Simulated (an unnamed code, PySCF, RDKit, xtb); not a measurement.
# C2H7BO3Si: which of the isomers drawn lies lowest?, part 2 of 2

A sample of isomers of C2H7BO3Si is drawn. Aim: find which of them has the lowest free energy at 298.15 K, then its properties. The sample is small against all isomers, and the most stable one of this formula need not be in it.

xtb, the unnamed code and PySCF; isolated molecules. The steps go on from the part before.

## Step 12: The ranking

Energies in kcal/mol from c221a; G adds the thermal terms to the CCSD(T)/def2-SVP + MP2/def2-TZVPP - MP2/def2-SVP energy. The columns left of the relaxed level are at the tight-binding geometries.

```
label          SMILES     spin  GFN2-xTB  HF/STO-3G  r2SCAN-D4/def2-SVP  PBE-D3(BJ)/def2-SVP  HF/def2-SVP  MP2/def2-SVP  CCSD(T)/def2-SVP + MP2/def2-TZVPP - MP2/def2-SVP     G  share at equilibrium     T1
c221a  OB1OCC[SiH2]O1  singlet       0.0        0.0                 0.0                  0.0          0.0           0.0                                               0.0   0.0               100.0 %  0.012
c667b  [SiH3]OB1OCCO1  singlet      -2.7        3.3                21.1                 19.4         16.2          20.5                                              20.3  17.1               < 0.1 %  0.013
c126b  COB1OC[SiH2]O1  singlet      12.7        6.0                21.1                 19.6         20.7          23.0                                              21.3  19.6               < 0.1 %  0.013
```

Lowest found: c221a, `OB1OCC[SiH2]O1`, a singlet. Bond lengths: C1–C2 1.538 Å, B3–O4 1.371 Å, C1–O5 1.421 Å, B3–O5 1.377 Å, B3–O6 1.390 Å, C2–Si7 1.890 Å, O6–Si7 1.695 Å, O4–H8 0.973 Å, C1–H9 1.110 Å, C1–H10 1.117 Å, C2–H11 1.111 Å, C2–H12 1.110 Å, Si7–H13 1.502 Å, Si7–H14 1.504 Å. Some angles: C1–C2–Si7 108.1°, C2–C1–O5 113.4°, O4–B3–O5 116.4°, O4–B3–O6 119.8°, O5–B3–O6 123.8°, C1–O5–B3 122.6°, B3–O6–Si7 123.2°, C2–Si7–O6 103.4°, C1–C2–H11 109.7°, C1–C2–H12 110.3°.

```xyz
14

C    -0.5139    1.2025    0.4897
C    -0.2863    1.6277   -0.9709
B    -2.8930    0.7199    0.1304
O    -3.9548   -0.0556    0.5169
O    -1.6685    0.3936    0.6687
O    -3.0915    1.7649   -0.7640
Si   -1.8226    2.5579   -1.5593
H    -4.7593    0.2398    0.0558
H     0.3487    0.6106    0.8616
H    -0.5818    2.1068    1.1412
H    -0.1265    0.7279   -1.6028
H     0.6286    2.2513   -1.0521
H    -2.0398    2.4811   -3.0437
H    -1.8073    3.9997   -1.1325
```

## Step 13: Density, orbitals and dipole (PBE0/def2-SVPD)

input.yaml reads:

```yaml
crystal:
  periodic: [false, false, false]
  atoms:
    - symbol: C
      position_ang: [-0.513893, 1.202509, 0.489703]
    - symbol: C
      position_ang: [-0.286260, 1.627710, -0.970858]
    - symbol: B
      position_ang: [-2.892955, 0.719891, 0.130364]
    - symbol: O
      position_ang: [-3.954789, -0.055611, 0.516910]
    - symbol: O
      position_ang: [-1.668455, 0.393554, 0.668728]
    - symbol: O
      position_ang: [-3.091506, 1.764881, -0.764011]
    - symbol: Si
      position_ang: [-1.822600, 2.557939, -1.559329]
    - symbol: H
      position_ang: [-4.759335, 0.239798, 0.055770]
    - symbol: H
      position_ang: [0.348663, 0.610585, 0.861635]
    - symbol: H
      position_ang: [-0.581825, 2.106758, 1.141248]
    - symbol: H
      position_ang: [-0.126521, 0.727880, -1.602817]
    - symbol: H
      position_ang: [0.628625, 2.251291, -1.052086]
    - symbol: H
      position_ang: [-2.039816, 2.481103, -3.043662]
    - symbol: H
      position_ang: [-1.807279, 3.999744, -1.132503]
basis:
  gaussian: {orbitals: def2-SVPD}
hamiltonian: {xc: {name: PBE0}}
output: {forces: true, orbitals: {seedname: orbitals}}
```

Command:

```bash
dft run input.yaml --threads 4 --pin off --max-ram 7830MiB --events-out events.jsonl --progress --plain --runs-dir runs
```

What it wrote, shortened:

```text
Warning: RAYON_NUM_THREADS=4 ignored (pool sized by the plan → 4); use --threads N
Functional definition: PBE0
  name "PBE0"
[...]
1745 factors; their error is unknown
[...]
mean field -16866.58342498 eV, -619.8355082871 hartree, gradient 2.4e-5 eV, S^2 0.000000; 0 other end points of the search recorded, 0 dependent functions left out
[...]
reference -16866.58346874 eV, -619.8355098954 hartree; 31, 31 occupied and 178, 178 virtual orbitals, 1745 factors
[...]
Atom 9 at    -0.581825     2.106758     1.141248 Å, force    -0.037597    -0.324642    -0.192780 eV/Å
Atom 10 at    -0.126521     0.727880    -1.602817 Å, force    -0.028473     0.234787     0.194302 eV/Å
Atom 11 at     0.628625     2.251291    -1.052086 Å, force    -0.265012    -0.170416     0.059256 eV/Å
Atom 12 at    -2.039816     2.481103    -3.043662 Å, force    -0.000934    -0.005285     0.218681 eV/Å
Atom 13 at    -1.807279     3.999744    -1.132503 Å, force    -0.028410    -0.208935    -0.035847 eV/Å
Dipole moment:     0.310471     0.356428    -0.306843 e Å
```

Wall time 4.8 s (4 threads of Intel Xeon Platinum 8259CL at 2.50GHz (Skylake/Cascade Lake), shared host); peak memory 0.69 GiB.

## Step 14: Electronic excitations (TD-PBE0/def2-SVPD)

An in-house driver calls PySCF's response routines at TD-PBE0/def2-SVPD; it has no typed input.

What it wrote:

```text
coarse grid: 12480 points
cycle   1  E = -619.5588444184  dE =  8.548e-01  |g| = 9.659e-01  |ddm| = 5.694e+00
cycle   2  E = -619.3538260445  dE =  2.050e-01  |g| = 1.419e+00  |ddm| = 2.842e+00
cycle   3  E = -619.7361470129  dE = -3.823e-01  |g| = 8.301e-02  |ddm| = 1.727e+00
cycle   4  E = -619.7371917472  dE = -1.045e-03  |g| = 4.899e-02  |ddm| = 2.108e-01
cycle   5  E = -619.7377254056  dE = -5.337e-04  |g| = 1.208e-02  |ddm| = 7.009e-02
cycle   6  E = -619.7377490073  dE = -2.360e-05  |g| = 3.935e-03  |ddm| = 1.839e-02
cycle   7  E = -619.7377522896  dE = -3.282e-06  |g| = 5.926e-04  |ddm| = 5.146e-03
final grid: 116784 points
cycle   8  E = -619.8355547162  dE = -2.649e-05  |g| = 9.891e-03  |ddm| = 1.099e-01
cycle   9  E = -619.8355334667  dE =  2.125e-05  |g| = 1.440e-02  |ddm| = 2.617e-02
cycle  10  E = -619.8355741220  dE = -4.066e-05  |g| = 6.110e-04  |ddm| = 1.584e-02
cycle  11  E = -619.8355742020  dE = -7.992e-08  |g| = 2.205e-04  |ddm| = 1.097e-03
cycle  12  E = -619.8355742117  dE = -9.781e-09  |g| = 6.897e-05  |ddm| = 3.259e-04
cycle  13  E = -619.8355742126  dE = -8.736e-10  |g| = 2.115e-05  |ddm| = 1.066e-04
converged SCF energy = -619.8355742126

Static polarisability (au): isotropic 71.011, principal 60.472 75.339 77.222

Singlet excitations
state   eV       nm        f      main configurations
  1   7.1216    174.1   0.00712   H->L 0.93
  2   7.3661    168.3   0.00383   H-1->L 0.88
  3   7.5203    164.9   0.00403   H-2->L 0.88
  4   7.6405    162.3   0.01411   H->L+1 0.88
  5   7.9697    155.6   0.01023   H-1->L+1 0.79, H-2->L+1 0.09
  6   8.1344    152.4   0.01839   H-2->L+1 0.72, H-1->L+1 0.10
  7   8.1699    151.8   0.00069   H->L+2 0.85
  8   8.3679    148.2   0.00750   H-1->L+2 0.77

Triplet excitations (Tamm-Dancoff, eV): 6.8643 7.1407 7.2483
```

The roots found:

```
excited state  energy (eV)  strength
            1        7.122    0.0071
            2        7.366    0.0038
            3        7.520    0.0040
            4        7.641    0.0141
            5        7.970    0.0102
            6        8.134    0.0184
            7        8.170    0.0007
            8        8.368    0.0075
```

## Step 15: NMR shieldings (GIAO PBE0/pcSseg-1)

An in-house driver calls PySCF's response routines at GIAO PBE0/pcSseg-1; it has no typed input.

What it wrote:

```text
coarse grid: 12480 points
cycle   1  E = -619.8476708996  dE =  9.082e-01  |g| = 1.017e+00  |ddm| = 3.291e+00
cycle   2  E = -619.6633009922  dE =  1.844e-01  |g| = 1.440e+00  |ddm| = 1.633e+00
cycle   3  E = -620.0314065529  dE = -3.681e-01  |g| = 8.712e-02  |ddm| = 1.066e+00
cycle   4  E = -620.0324615744  dE = -1.055e-03  |g| = 5.225e-02  |ddm| = 9.567e-02
cycle   5  E = -620.0330157123  dE = -5.541e-04  |g| = 1.173e-02  |ddm| = 3.955e-02
cycle   6  E = -620.0330350122  dE = -1.930e-05  |g| = 4.327e-03  |ddm| = 8.457e-03
cycle   7  E = -620.0330389123  dE = -3.900e-06  |g| = 4.702e-04  |ddm| = 3.364e-03
final grid: 116784 points
cycle   8  E = -620.1016456673  dE = -2.407e-05  |g| = 1.071e-02  |ddm| = 1.791e-02
cycle   9  E = -620.1016232041  dE =  2.246e-05  |g| = 1.540e-02  |ddm| = 1.527e-02
cycle  10  E = -620.1016665082  dE = -4.330e-05  |g| = 6.356e-04  |ddm| = 9.353e-03
cycle  11  E = -620.1016665796  dE = -7.145e-08  |g| = 2.762e-04  |ddm| = 6.819e-04
cycle  12  E = -620.1016665939  dE = -1.428e-08  |g| = 6.726e-05  |ddm| = 1.978e-04
cycle  13  E = -620.1016665946  dE = -7.440e-10  |g| = 2.112e-05  |ddm| = 5.407e-05
converged SCF energy = -620.1016665946

GIAO shielding tensors (ppm)
atom      isotropic    diamagn.    paramagn.     s11        s22        s33       span
  0 C      120.352     244.322    -123.969     92.490    105.964    162.603     70.114
  1 C      168.771     255.019     -86.247    150.574    172.092    183.649     33.075
  2 B       82.497     197.454    -114.957     73.438     85.841     88.211     14.773
  3 O      233.560     383.709    -150.149    156.813    256.360    287.508    130.696
  4 O      238.071     395.961    -157.890    149.918    251.720    312.575    162.657
  5 O      254.169     398.009    -143.839    167.642    266.968    327.898    160.256
  6 Si     361.527     878.143    -516.616    334.865    340.624    409.092     74.227
  7 H       28.010      27.364       0.646     21.377     25.147     37.506     16.129
  8 H       26.721      31.127      -4.405     21.461     26.438     32.265     10.804
  9 H       27.029      30.352      -3.323     22.676     26.214     32.197      9.521
 10 H       29.691      33.555      -3.864     26.331     27.332     35.412      9.081
 11 H       30.469      30.735      -0.266     26.752     27.193     37.464     10.712
 12 H       26.023      27.010      -0.988     22.862     23.972     31.234      8.372
 13 H       26.033      26.858      -0.825     22.767     24.122     31.210      8.443
```

Isotropic shieldings, averaged over atoms that the bond graph makes equivalent (absolute, not shifts):

```
   atoms  shielding (ppm)
      C1            120.4
      C2            168.8
      B3             82.5
      O4            233.6
      O5            238.1
      O6            254.2
     Si7            361.5
      H8            28.01
 H9, H10            26.88
H11, H12            30.08
H13, H14            26.03
```

## Step 16: The cation at the same geometry (PBE0/def2-SVPD)

input.yaml reads:

```yaml
crystal:
  periodic: [false, false, false]
  atoms:
    - {symbol: C, position_ang: [-0.513893, 1.202509, 0.489703]}
    - {symbol: C, position_ang: [-0.286260, 1.627710, -0.970858]}
    - {symbol: B, position_ang: [-2.892955, 0.719891, 0.130364]}
    - {symbol: O, position_ang: [-3.954789, -0.055611, 0.516910]}
    - {symbol: O, position_ang: [-1.668455, 0.393554, 0.668728]}
    - {symbol: O, position_ang: [-3.091506, 1.764881, -0.764011]}
    - {symbol: Si, position_ang: [-1.822600, 2.557939, -1.559329]}
    - {symbol: H, position_ang: [-4.759335, 0.239798, 0.055770]}
    - {symbol: H, position_ang: [0.348663, 0.610585, 0.861635]}
    - {symbol: H, position_ang: [-0.581825, 2.106758, 1.141248]}
    - {symbol: H, position_ang: [-0.126521, 0.727880, -1.602817]}
    - {symbol: H, position_ang: [0.628625, 2.251291, -1.052086]}
    - {symbol: H, position_ang: [-2.039816, 2.481103, -3.043662]}
    - {symbol: H, position_ang: [-1.807279, 3.999744, -1.132503]}
basis:
  gaussian:
    orbitals: def2-SVPD
total_charge: 1
magnetization:
  spin_polarized: true
  initial_magnetization: 1
hamiltonian:
  xc: pbe0
```

Command:

```bash
dft run input.yaml --threads 4 --pin off --max-ram 7830MiB --events-out events.jsonl --progress --plain --runs-dir runs
```

What it wrote, shortened:

```text
Warning: RAYON_NUM_THREADS=4 ignored (pool sized by the plan → 4); use --threads N
Functional definition: PBE0
  name "PBE0"
[...]
1745 factors; their error is unknown
[...]
mean field -16856.27383179 eV, -619.4566377253 hartree, gradient 1.9e-5 eV, S^2 0.754859; 5 other end points of the search recorded, 0 dependent functions left out
reference -16856.27387506 eV, -619.4566393156 hartree; 31, 30 occupied and 178, 179 virtual orbitals, 1745 factors
Total energy: -16856.27387506 eV, -619.4566393156 hartree
```

Wall time 19 s (4 threads of Intel Xeon Platinum 8259CL at 2.50GHz (Skylake/Cascade Lake), shared host); peak memory 0.9 GiB.

Difference from the parent: 10.31 eV.

## Step 17: The anion at the same geometry (PBE0/def2-SVPD)

input.yaml reads:

```yaml
crystal:
  periodic: [false, false, false]
  atoms:
    - symbol: C
      position_ang: [-0.513893, 1.202509, 0.489703]
    - symbol: C
      position_ang: [-0.286260, 1.627710, -0.970858]
    - symbol: B
      position_ang: [-2.892955, 0.719891, 0.130364]
    - symbol: O
      position_ang: [-3.954789, -0.055611, 0.516910]
    - symbol: O
      position_ang: [-1.668455, 0.393554, 0.668728]
    - symbol: O
      position_ang: [-3.091506, 1.764881, -0.764011]
    - symbol: Si
      position_ang: [-1.822600, 2.557939, -1.559329]
    - symbol: H
      position_ang: [-4.759335, 0.239798, 0.055770]
    - symbol: H
      position_ang: [0.348663, 0.610585, 0.861635]
    - symbol: H
      position_ang: [-0.581825, 2.106758, 1.141248]
    - symbol: H
      position_ang: [-0.126521, 0.727880, -1.602817]
    - symbol: H
      position_ang: [0.628625, 2.251291, -1.052086]
    - symbol: H
      position_ang: [-2.039816, 2.481103, -3.043662]
    - symbol: H
      position_ang: [-1.807279, 3.999744, -1.132503]
basis:
  gaussian: {orbitals: def2-SVPD}
total_charge: -1
magnetization: {spin_polarized: true, initial_magnetization: 1}
hamiltonian: {xc: {name: PBE0}}
scf: {lower_state_search: "off"}
```

Command:

```bash
dft run input.yaml --threads 4 --pin off --max-ram 7830MiB --events-out events.jsonl --progress --plain --runs-dir runs
```

What it wrote, shortened:

```text
Warning: RAYON_NUM_THREADS=4 ignored (pool sized by the plan → 4); use --threads N
Functional definition: PBE0
  name "PBE0"
[...]
1745 factors; their error is unknown
[...]
mean field -16865.55278532 eV, -619.7976329781 hartree, gradient 5.4e-6 eV, S^2 0.750386; 0 other end points of the search recorded, 0 dependent functions left out
reference -16865.55282693 eV, -619.7976345075 hartree; 32, 31 occupied and 177, 178 virtual orbitals, 1745 factors
Total energy: -16865.55282693 eV, -619.7976345075 hartree
Checks for a lower state left out: stability, starts, cluster_reference, orbital_swaps, neighbouring_geometries, increment
```

Run time: 6.3 s. Hardware: 4 threads of Intel Xeon Platinum 8259CL at 2.50GHz (Skylake/Cascade Lake), shared host; peak memory 0.78 GiB.

Parent less the species with the added electron: -1.03 eV. The extra electron isn't bound at this geometry, so the number measures the basis, not the molecule.

## Step 18: The triplet at the same geometry (PBE0/def2-SVPD)

input.yaml: that of step 17 with these lines changed.

```diff
@@ -1 +1,4 @@
+basis:
+  gaussian:
+    orbitals: def2-SVPD
 crystal:
@@ -31,7 +34,6 @@
       position_ang: [-1.807279, 3.999744, -1.132503]
-basis:
-  gaussian: {orbitals: def2-SVPD}
-total_charge: -1
-magnetization: {spin_polarized: true, initial_magnetization: 1}
-hamiltonian: {xc: {name: PBE0}}
-scf: {lower_state_search: "off"}
+magnetization:
+  spin_polarized: true
+  initial_magnetization: 2
+hamiltonian:
+  xc: pbe0
```

Command:

```bash
dft run input.yaml --threads 4 --pin off --max-ram 7830MiB --events-out events.jsonl --progress --plain --runs-dir runs
```

What it wrote, shortened:

```text
Warning: RAYON_NUM_THREADS=4 ignored (pool sized by the plan → 4); use --threads N
Functional definition: PBE0
  name "PBE0"
[...]
1745 factors; their error is unknown
[...]
mean field -16859.63047167 eV, -619.5799919658 hartree, gradient 6.1e-6 eV, S^2 2.005908; 8 other end points of the search recorded, 0 dependent functions left out
reference -16859.63052077 eV, -619.5799937702 hartree; 32, 30 occupied and 177, 179 virtual orbitals, 1745 factors
Total energy: -16859.63052077 eV, -619.5799937702 hartree
```

Wall time 29 s (4 threads of Intel Xeon Platinum 8259CL at 2.50GHz (Skylake/Cascade Lake), shared host); peak memory 1.3 GiB.

It lies 6.95 eV above the singlet.

## Step 19: Results

What follows sums up all 2 parts.

```
                                           quantity                                                                  value
                             lowest structure found                                                OB1OCC[SiH2]O1, singlet
                                      next finalist                     [SiH3]OB1OCCO1, singlet, 17.1 kcal/mol higher in G
          share at equilibrium, among the finalists                                                                100.0 %
                                             funnel  9 starts, 7 minima at GFN2-xTB, 7 screening runs, 3 relaxed, 3 ranked
                     dipole moment (PBE0/def2-SVPD)                                                                 2.71 D
                       HOMO energy (PBE0/def2-SVPD)                                                               -8.36 eV
                       LUMO energy (PBE0/def2-SVPD)                                                               -0.05 eV
                     HOMO–LUMO gap (PBE0/def2-SVPD)                                                                8.32 eV
              lowest excitation (TD-PBE0/def2-SVPD)                                                    7.12 eV (f = 0.007)
       strongest of the states computed, same level                                                    8.13 eV (f = 0.018)
lowest triplet excitation, same level, Tamm-Dancoff                                                                6.86 eV
                         vertical ionisation energy                                                               10.31 eV
                         vertical electron affinity                     -1.03 eV (unbound: the value depends on the basis)
                      vertical triplet less singlet                                                               +6.95 eV
```

**Reading.** The lowest structure found is `OB1OCC[SiH2]O1`. Among the finalists first place is clear (17.1 kcal/mol); structures outside the list aren't covered. HF/STO-3G, r2SCAN-D4/def2-SVP, PBE-D3(BJ)/def2-SVP, HF/def2-SVP and MP2/def2-SVP already put its bonding pattern lowest among the structures in one piece; GFN2-xTB favours the singlet [SiH3]OB1OCCO1. The search is not exhaustive (a finite list of starts, one conformer a finalist), so a lower isomer can't be ruled out. Patterns outside the rules of the enumeration were met only by chance. The lowest isomer need not be the one that is made and kept in a bottle, which depends on barriers.
